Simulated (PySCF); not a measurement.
# C₃H₈BFO: core binding energies at several levels of theory, part 2 of 4

PySCF 2.14.0. Atoms count from 0.

### Step 5. Core-electron binding energies: PBE0, X2C

Job settings and geometry (Å):

```
{"job": {"kind": "xps", "xc": "PBE0"}, "charge": 0, "multiplicity": 1}
C      2.139903    -0.396181     0.187761
B      1.306113     0.851500    -0.265704
O     -0.057022     0.875760    -0.305114
C     -0.843343    -0.216875     0.037620
C     -2.292319     0.177563     0.008109
F     -0.622803    -1.221211    -0.870450
H      3.179618    -0.139548     0.432621
H      2.160921    -1.113639    -0.651933
H      1.696192    -0.941273     1.036510
H      1.817804     1.885758    -0.635373
H     -0.540272    -0.611497     1.024881
H     -2.478946     0.978848     0.736071
H     -2.547091     0.544653    -0.995927
H     -2.926718    -0.685321     0.251415
```

Level: delta-SCF UKS PBE0, pcX-2 on the ionised atom, pcseg-1 elsewhere, spin-free X2C.

Standard output:

```text
ground state, core basis on atom 0 (C), 155 functions
  cycle   1  E = -318.78351574  |g| = 7.02e-01
  cycle   2  E = -318.71285020  |g| = 9.56e-01
  cycle   3  E = -318.87884014  |g| = 9.67e-02
  cycle   4  E = -318.88052543  |g| = 3.57e-02
  cycle   5  E = -318.88077482  |g| = 1.02e-02
  cycle   6  E = -318.88079330  |g| = 2.70e-03
  cycle   7  E = -318.88079407  |g| = 2.56e-04
  E(ground) = -318.88070334 Eh
hole in C 1s of atom 0
  cycle   1  E = -307.68374810  |g| = 1.51e+00
  cycle   2  E = -307.44749346  |g| = 1.49e+00
  cycle   3  E = -308.20234859  |g| = 2.63e-01
  cycle   4  E = -308.21792628  |g| = 1.76e-01
  cycle   5  E = -308.22945062  |g| = 1.92e-02
  cycle   6  E = -308.22959434  |g| = 6.22e-03
  cycle   7  E = -308.22960879  |g| = 2.43e-03
  cycle   8  E = -308.22961402  |g| = 8.77e-04
  cycle   9  E = -308.22961393  |g| = 4.60e-04
  E(ion) = -308.22952226 Eh   <S^2> = 0.7618   hole on atom = 1.000   binding energy = 289.833 eV
ground state, core basis on atom 1 (B), 155 functions
  cycle   1  E = -318.87862751  |g| = 4.59e-02
  cycle   2  E = -318.87864163  |g| = 1.19e-02
  cycle   3  E = -318.87864709  |g| = 1.13e-02
  cycle   4  E = -318.87867307  |g| = 2.39e-03
  cycle   5  E = -318.87867509  |g| = 2.38e-04
  E(ground) = -318.87847433 Eh
hole in B 1s of atom 1
  cycle   1  E = -311.26222350  |g| = 1.17e+00
  cycle   2  E = -309.72857527  |g| = 1.80e+00
  cycle   3  E = -311.52896711  |g| = 5.08e-01
  cycle   4  E = -311.64993449  |g| = 1.62e-01
  cycle   5  E = -311.65947441  |g| = 9.49e-02
  cycle   6  E = -311.66195187  |g| = 4.27e-02
  cycle   7  E = -311.66273591  |g| = 1.05e-02
  cycle   8  E = -311.66279972  |g| = 4.69e-03
  cycle   9  E = -311.66282602  |g| = 2.41e-03
  cycle  10  E = -311.66284368  |g| = 1.06e-03
  cycle  11  E = -311.66284663  |g| = 4.86e-04
  E(ion) = -311.66263037 Eh   <S^2> = 0.7761   hole on atom = 1.000   binding energy = 196.353 eV
ground state, core basis on atom 2 (O), 155 functions
  cycle   1  E = -318.91104328  |g| = 9.18e-02
  cycle   2  E = -318.91087028  |g| = 4.29e-02
  cycle   3  E = -318.91085283  |g| = 4.48e-02
  cycle   4  E = -318.91118778  |g| = 2.48e-03
  cycle   5  E = -318.91119012  |g| = 4.61e-04
  E(ground) = -318.91078808 Eh
hole in O 1s of atom 2
  cycle   1  E = -298.30953534  |g| = 2.24e+00
  cycle   2  E = -298.00522347  |g| = 2.11e+00
  cycle   3  E = -299.08772065  |g| = 3.66e-01
  cycle   4  E = -299.11359127  |g| = 2.21e-01
  cycle   5  E = -299.12949204  |g| = 3.35e-02
  cycle   6  E = -299.12982091  |g| = 9.18e-03
  cycle   7  E = -299.12986273  |g| = 1.71e-03
  cycle   8  E = -299.12986416  |g| = 5.01e-04
  cycle   9  E = -299.12986463  |g| = 2.12e-04
  E(ion) = -299.12944155 Eh   <S^2> = 0.7581   hole on atom = 1.000   binding energy = 538.278 eV
ground state, core basis on atom 3 (C), 155 functions
  cycle   1  E = -318.88774595  |g| = 8.68e-02
  cycle   2  E = -318.88672140  |g| = 1.00e-01
  cycle   3  E = -318.88842657  |g| = 1.99e-02
  cycle   4  E = -318.88849034  |g| = 6.77e-03
  cycle   5  E = -318.88850011  |g| = 7.02e-04
  cycle   6  E = -318.88849960  |g| = 1.61e-04
  E(ground) = -318.88860349 Eh
hole in C 1s of atom 3
  cycle   1  E = -307.53191909  |g| = 1.51e+00
  cycle   2  E = -306.36071112  |g| = 2.18e+00
  cycle   3  E = -308.01810687  |g| = 3.64e-01
  cycle   4  E = -308.06508423  |g| = 1.60e-01
  cycle   5  E = -308.07289338  |g| = 6.94e-02
  cycle   6  E = -308.07457180  |g| = 1.44e-02
  cycle   7  E = -308.07467130  |g| = 4.17e-03
  cycle   8  E = -308.07468250  |g| = 2.15e-03
  cycle   9  E = -308.07468667  |g| = 9.67e-04
  cycle  10  E = -308.07468767  |g| = 3.67e-04
  E(ion) = -308.07475651 Eh   <S^2> = 0.7663   hole on atom = 1.000   binding energy = 294.260 eV
ground state, core basis on atom 4 (C), 155 functions
  cycle   1  E = -318.88227322  |g| = 5.95e-02
  cycle   2  E = -318.88226552  |g| = 1.85e-02
  cycle   3  E = -318.88226829  |g| = 1.82e-02
  cycle   4  E = -318.88233567  |g| = 3.39e-03
  cycle   5  E = -318.88233819  |g| = 2.22e-04
  E(ground) = -318.88208820 Eh
hole in C 1s of atom 4
  cycle   1  E = -307.65688779  |g| = 1.51e+00
  cycle   2  E = -307.40518889  |g| = 1.51e+00
  cycle   3  E = -308.17426886  |g| = 2.56e-01
  cycle   4  E = -308.19419433  |g| = 1.22e-01
  cycle   5  E = -308.19888861  |g| = 1.85e-02
  cycle   6  E = -308.19902001  |g| = 4.57e-03
  cycle   7  E = -308.19903190  |g| = 1.82e-03
  cycle   8  E = -308.19903530  |g| = 1.03e-03
  cycle   9  E = -308.19903601  |g| = 5.15e-04
  cycle  10  E = -308.19903654  |g| = 1.53e-04
  E(ion) = -308.19882576 Eh   <S^2> = 0.7622   hole on atom = 1.000   binding energy = 290.706 eV
ground state, core basis on atom 5 (F), 155 functions
  cycle   1  E = -318.93257608  |g| = 1.09e-01
  cycle   2  E = -318.93249044  |g| = 3.91e-02
  cycle   3  E = -318.93247188  |g| = 4.16e-02
  cycle   4  E = -318.93271872  |g| = 2.67e-03
  cycle   5  E = -318.93271920  |g| = 6.96e-04
  cycle   6  E = -318.93271882  |g| = 1.78e-04
  E(ground) = -318.93258010 Eh
hole in F 1s of atom 5
  cycle   1  E = -292.60981534  |g| = 2.60e+00
  cycle   2  E = -292.65632450  |g| = 2.05e+00
  cycle   3  E = -293.47285167  |g| = 3.54e-01
  cycle   4  E = -293.48388616  |g| = 2.78e-01
  cycle   5  E = -293.51254906  |g| = 2.84e-02
  cycle   6  E = -293.51280871  |g| = 1.14e-02
  cycle   7  E = -293.51286649  |g| = 1.41e-03
  cycle   8  E = -293.51286767  |g| = 4.27e-04
  E(ion) = -293.51288011 Eh   <S^2> = 0.7555   hole on atom = 1.000   binding energy = 691.705 eV
```

Wall time 45 s (1 thread of Arm Neoverse V2, shared host); peak memory 0.6 GiB.

The holes in one table. −ε is the ground-state orbital energy:

```
     hole  stands for                environment  ΔSCF (eV)  −ε (eV)   ⟨S²⟩
C1s on C0          C0  methyl carbon bonded to B     289.83    277.7  0.762
B1s on B1          B1    boron bonded to C, O, H     196.35    185.2  0.776
O1s on O2          O2      oxygen bonded to C, B     538.28    523.8  0.758
C1s on C3          C3   sp3 CH bonded to F and O     294.26    282.1  0.766
C1s on C4          C4              methyl carbon     290.71    278.5  0.762
F1s on F5          F5  fluorine on an sp3 carbon     691.71    674.5  0.756
```

### Step 6. Core holes by ΔSCF: PBE, X2C

The job, as its differences from that of step 5:

```diff
@@ -1,2 +1,2 @@
-{"job": {"kind": "xps", "xc": "PBE0"}, "charge": 0, "multiplicity": 1}
+{"job": {"kind": "xps", "xc": "PBE"}, "charge": 0, "multiplicity": 1}
 C      2.139903    -0.396181     0.187761
```

Method: delta-SCF UKS PBE, pcX-2 on the ionised atom, pcseg-1 elsewhere, spin-free X2C.

Standard output:

```text
ground state, core basis on atom 0 (C), 155 functions
  cycle   1  E = -318.71948109  |g| = 8.10e-01
  cycle   2  E = -318.43031528  |g| = 1.45e+00
  cycle   3  E = -318.84585130  |g| = 2.31e-01
  cycle   4  E = -318.85651274  |g| = 5.89e-02
  cycle   5  E = -318.85709573  |g| = 2.45e-02
  cycle   6  E = -318.85720065  |g| = 6.54e-03
  cycle   7  E = -318.85720935  |g| = 1.09e-03
  cycle   8  E = -318.85721006  |g| = 3.10e-04
  E(ground) = -318.85709142 Eh
hole in C 1s of atom 0
  cycle   1  E = -307.67146232  |g| = 1.52e+00
  cycle   2  E = -306.90044189  |g| = 1.91e+00
  cycle   3  E = -308.14553184  |g| = 4.28e-01
  cycle   4  E = -308.13477144  |g| = 4.64e-01
  cycle   5  E = -308.21887191  |g| = 4.82e-02
  cycle   6  E = -308.21967834  |g| = 2.21e-02
  cycle   7  E = -308.21983378  |g| = 5.47e-03
  cycle   8  E = -308.21984285  |g| = 1.80e-03
  cycle   9  E = -308.21984535  |g| = 4.55e-04
  E(ion) = -308.21972918 Eh   <S^2> = 0.7597   hole on atom = 1.000   binding energy = 289.457 eV
ground state, core basis on atom 1 (B), 155 functions
  cycle   1  E = -318.85489065  |g| = 5.65e-02
  cycle   2  E = -318.85486540  |g| = 1.81e-02
  cycle   3  E = -318.85480278  |g| = 2.59e-02
  cycle   4  E = -318.85493194  |g| = 5.90e-03
  cycle   5  E = -318.85493959  |g| = 5.82e-04
  cycle   6  E = -318.85494124  |g| = 1.93e-04
  E(ground) = -318.85469168 Eh
hole in B 1s of atom 1
  cycle   1  E = -311.25155177  |g| = 1.18e+00
  cycle   2  E = -308.90846518  |g| = 2.19e+00
  cycle   3  E = -311.45625096  |g| = 6.76e-01
  cycle   4  E = -311.61829253  |g| = 3.15e-01
  cycle   5  E = -311.62845399  |g| = 2.75e-01
  cycle   6  E = -311.65586073  |g| = 8.38e-02
  cycle   7  E = -311.65879722  |g| = 2.44e-02
  cycle   8  E = -311.65903482  |g| = 5.70e-03
  cycle   9  E = -311.65905345  |g| = 1.79e-03
  cycle  10  E = -311.65905680  |g| = 1.02e-03
  cycle  11  E = -311.65905746  |g| = 3.90e-04
  E(ion) = -311.65878910 Eh   <S^2> = 0.7758   hole on atom = 1.000   binding energy = 195.810 eV
ground state, core basis on atom 2 (O), 155 functions
  cycle   1  E = -318.88598488  |g| = 1.16e-01
  cycle   2  E = -318.88513064  |g| = 7.87e-02
  cycle   3  E = -318.88483333  |g| = 8.99e-02
  cycle   4  E = -318.88622207  |g| = 7.19e-03
  cycle   5  E = -318.88623319  |g| = 1.31e-03
  cycle   6  E = -318.88623223  |g| = 4.22e-04
  E(ground) = -318.88570522 Eh
hole in O 1s of atom 2
  cycle   1  E = -298.29270169  |g| = 2.25e+00
  cycle   2  E = -297.26750038  |g| = 2.60e+00
  cycle   3  E = -298.97988977  |g| = 6.13e-01
  cycle   4  E = -299.02375703  |g| = 5.19e-01
  cycle   5  E = -299.11256238  |g| = 8.98e-02
  cycle   6  E = -299.11499886  |g| = 3.37e-02
  cycle   7  E = -299.11554950  |g| = 4.82e-03
  cycle   8  E = -299.11555945  |g| = 9.94e-04
  cycle   9  E = -299.11556042  |g| = 3.19e-04
  E(ion) = -299.11501272 Eh   <S^2> = 0.7566   hole on atom = 1.000   binding energy = 537.988 eV
ground state, core basis on atom 3 (C), 155 functions
  cycle   1  E = -318.86273597  |g| = 1.02e-01
  cycle   2  E = -318.85954379  |g| = 1.51e-01
  cycle   3  E = -318.86342290  |g| = 3.66e-02
  cycle   4  E = -318.86360917  |g| = 1.85e-02
  cycle   5  E = -318.86367678  |g| = 2.00e-03
  cycle   6  E = -318.86367861  |g| = 4.90e-04
  E(ground) = -318.86380166 Eh
hole in C 1s of atom 3
  cycle   1  E = -307.52503000  |g| = 1.52e+00
  cycle   2  E = -302.61910002  |g| = 3.32e+00
  cycle   3  E = -307.73122688  |g| = 8.55e-01
  cycle   4  E = -307.94918748  |g| = 5.91e-01
  cycle   5  E = -308.05916295  |g| = 1.72e-01
  cycle   6  E = -308.06921476  |g| = 6.11e-02
  cycle   7  E = -308.07081654  |g| = 2.09e-02
  cycle   8  E = -308.07094542  |g| = 9.04e-03
  cycle   9  E = -308.07097654  |g| = 1.70e-03
  cycle  10  E = -308.07097736  |g| = 5.64e-04
  cycle  11  E = -308.07097885  |g| = 1.45e-04
  E(ion) = -308.07106851 Eh   <S^2> = 0.7630   hole on atom = 1.000   binding energy = 293.685 eV
ground state, core basis on atom 4 (C), 155 functions
  cycle   1  E = -318.85834816  |g| = 7.39e-02
  cycle   2  E = -318.85823443  |g| = 3.07e-02
  cycle   3  E = -318.85807968  |g| = 4.17e-02
  cycle   4  E = -318.85841348  |g| = 8.35e-03
  cycle   5  E = -318.85842617  |g| = 7.88e-04
  cycle   6  E = -318.85842741  |g| = 2.78e-04
  E(ground) = -318.85809613 Eh
hole in C 1s of atom 4
  cycle   1  E = -307.64518070  |g| = 1.52e+00
  cycle   2  E = -306.79316653  |g| = 1.97e+00
  cycle   3  E = -308.13220633  |g| = 3.84e-01
  cycle   4  E = -308.16155343  |g| = 2.90e-01
  cycle   5  E = -308.18861500  |g| = 4.68e-02
  cycle   6  E = -308.18938467  |g| = 1.44e-02
  cycle   7  E = -308.18947769  |g| = 5.46e-03
  cycle   8  E = -308.18948787  |g| = 2.21e-03
  cycle   9  E = -308.18948906  |g| = 5.32e-04
  cycle  10  E = -308.18948969  |g| = 2.38e-04
  E(ion) = -308.18922344 Eh   <S^2> = 0.7600   hole on atom = 1.000   binding energy = 290.315 eV
ground state, core basis on atom 5 (F), 155 functions
  cycle   1  E = -318.90817224  |g| = 1.36e-01
  cycle   2  E = -318.90780807  |g| = 5.98e-02
  cycle   3  E = -318.90736640  |g| = 8.19e-02
  cycle   4  E = -318.90833015  |g| = 5.08e-03
  cycle   5  E = -318.90833418  |g| = 2.02e-03
  cycle   6  E = -318.90833485  |g| = 4.43e-04
  E(ground) = -318.90811481 Eh
hole in F 1s of atom 5
  cycle   1  E = -292.59088319  |g| = 2.61e+00
  cycle   2  E = -291.78190624  |g| = 2.60e+00
  cycle   3  E = -293.26761735  |g| = 7.23e-01
  cycle   4  E = -293.38123171  |g| = 5.48e-01
  cycle   5  E = -293.48978367  |g| = 1.42e-01
  cycle   6  E = -293.49634185  |g| = 5.81e-02
  cycle   7  E = -293.49773512  |g| = 5.29e-03
  cycle   8  E = -293.49774753  |g| = 1.52e-03
  cycle   9  E = -293.49774812  |g| = 4.67e-04
  E(ion) = -293.49776662 Eh   <S^2> = 0.7545   hole on atom = 1.000   binding energy = 691.451 eV
```

It took 26 s on 1 thread of Arm Neoverse V2, shared host; peak memory 0.6 GiB.

Binding energies by hole, beside the orbital energy of the ground state; the difference holds orbital relaxation and, for a density functional, its self-interaction error:

```
     hole  stands for                environment  ΔSCF (eV)  −ε (eV)   ⟨S²⟩
C1s on C0          C0  methyl carbon bonded to B     289.46    268.5  0.760
B1s on B1          B1    boron bonded to C, O, H     195.81    177.5  0.776
O1s on O2          O2      oxygen bonded to C, B     537.99    511.4  0.757
C1s on C3          C3   sp3 CH bonded to F and O     293.69    272.7  0.763
C1s on C4          C4              methyl carbon     290.31    269.2  0.760
F1s on F5          F5  fluorine on an sp3 carbon     691.45    660.5  0.754
```

(Continued in part 3 of 4.)
